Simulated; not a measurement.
A first try at a ladder of methods at one geometry of BrClFHOSn, SMILES [OH][Sn]([F])([Cl])[Br], using the DFT code, driven from Python.

Script `brclfhosn_methods.py`:
```python
"""BrClFHOSn at several levels of theory."""

from pathlib import Path
import warnings

import dft as az
import numpy as np

warnings.simplefilter("ignore", az.DeckWarning)

system = (
    az.Crystal.molecule()
    .atom("O", (0.2125, -0.031, 1.6742))
    .atom("Sn", (0.2007, -0.158, -0.3118))
    .atom("F", (1.844, -0.9783, -0.8705))
    .atom("Cl", (-1.5257, -1.4816, -1.0232))
    .atom("Br", (0.017, 2.1239, -1.3693))
    .atom("H", (-0.7064, 0.4609, 1.8543))
)

base = (
    system.calculation()
    .basis(gaussian="def2-SVP")
    .kpoints(2, 2, 2)
)

print("functional    E (Ha)        dipole (D)   HOMO (eV)  LUMO (eV)")
for name in ["b3lyp", "pbe", "hse06", "blyp", "lc_wpbe"]:
    report = base.functional(name).forces().orbitals().run(threads=1, runs_dir="runs").report
    lines = Path(report["orbitals_path"]).read_text().splitlines()
    field_of = lambda key: [line.split("=")[1].strip() for line in lines if line.startswith(key)]
    orbitals = [(27.211386 * float(e), s, float(n)) for e, s, n in zip(field_of("Ene="), field_of("Spin="), field_of("Occup="))]
    homo = max(e for e, _, n in orbitals if n > 0.5)
    lumo = min(e for e, _, n in orbitals if n < 0.5)
    dipole = 4.803205 * np.linalg.norm(report["charge_distribution"]["dipole_moment_e_ang"])
    print(f"{name:10s} {report['free_energy_ev'] / 27.211386246:14.6f} {dipole:9.3f} {homo:11.3f} {lumo:10.3f}")
```

```console
$ python brclfhosn_methods.py
functional    E (Ha)        dipole (D)   HOMO (eV)  LUMO (eV)
Traceback (most recent call last):
  File "brclfhosn_methods.py", line 29, in <module>
    report = base.functional(name).forces().orbitals().run(threads=1, runs_dir="runs").report
             ~~~~~~~~~~~~~~~~~~~~~~~~~~~~~~~~~~~~~~~~~~~~~^^^^^^^^^^^^^^^^^^^^^^^^^^^^
  ...
dft.RefusalError: invalid value for `basis.gaussian`: such a run doesn't read kpoints; remove what it names
$ echo $?
1
```
(Library frames cut from the traceback.)

Why does it end like this?

The fault: a molecule in a Gaussian basis takes no k-points. Mended:

```diff
--- before
+++ after
@@ -20,7 +20,3 @@
 
-base = (
-    system.calculation()
-    .basis(gaussian="def2-SVP")
-    .kpoints(2, 2, 2)
-)
+base = system.calculation().basis(gaussian="def2-SVP")
```

After the fix:

Output of `python brclfhosn_methods.py`:
```text
functional    E (Ha)        dipole (D)   HOMO (eV)  LUMO (eV)
b3lyp        -3423.948559     2.465      -8.690     -3.457
pbe          -3423.096522     2.316      -7.566     -4.035
hse06        -3423.212836     2.476      -8.657     -3.622
blyp         -3423.789908     2.323      -7.330     -3.895
lc_wpbe      -3423.291495     2.404     -11.850     -1.031
```

Notes:
- Total energies depend on the basis set; only differences at equal settings carry meaning.
- The geometry is a force-field or estimated start, not a minimum of this method, and the basis set is short of its limit. A lower total doesn't mark the better method: functionals have no common bound, and MP2 and coupled cluster aren't variational.
- def2 sets replace the cores of elements past krypton by effective core potentials.
- b3lyp holds the VWN-RPA fit, as in Gaussian; the form of ORCA and Turbomole is b3lyp5.
- Levels such as HOMO and LUMO are orbital energies: with these approximate functionals they aren't the ionisation energy and electron affinity, and their gap isn't the fundamental gap.
- hse06 follows the composition of plane-wave codes, whose totals differ by tens of mHa, up to about 0.1 Ha, from the form usual in Gaussian-basis programs (wpbeh).
- Finished in 12 s on 1 thread of AMD EPYC 9R45 96-Core Processor (Zen 5) (shared host), peak memory 0.37 GiB.

(Lines on the test bed's own set-up are left out of the output.)
